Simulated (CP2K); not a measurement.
The system is HfGe.

```
Hf Ge
1.0
     3.21967    0.00000    0.00000
     0.00000    3.21967    0.00000
     0.00000    0.00000    4.10843
Hf Ge
1 1
Cartesian
  1.6098 1.6098 0.0000
  0.0000 0.0000 0.0000
```

The cell was built by a generator and needn't be a form met in nature.

Program: CP2K 2026.2. Alike in all runs: task band structure; potentials or basis POTENTIAL_UZH Hf GTH-PBE-q12, Ge GTH-PBE-q4; TZVP-MOLOPT-PBE-GTH basis; no spin polarisation; cell as given; k mesh 8 × 8 × 7; smearing fermi-dirac 0.05 eV.

**Question.** Order these runs on this cell by their pressure, lowest first.
A. level PW91
B. level LDA
C. level vdW-DF-cx; cutoff of the non-local correlation (Ry) 300

**Answer.** B (57.6 GPa), C (59.9 GPa), A (61.5 GPa).

Caveats: the pressure on the cell as given is tens of GPa; the potentials were made for another functional, which shifts forces and pressure; the basis of atomic orbitals isn't converged, which shifts pressures, moduli and gaps.

Runs at the PBE level aren't shown here.

Wall time of the runs with 2 atoms in the input: LDA band structure, 33 s; PW91 band structure, 34 s; vdW-DF-cx band structure, 36 s. They ran on one thread of Arm Neoverse V2. The times give a sense of scale, and aren't a controlled comparison. The hosts were shared, so the times are rough.
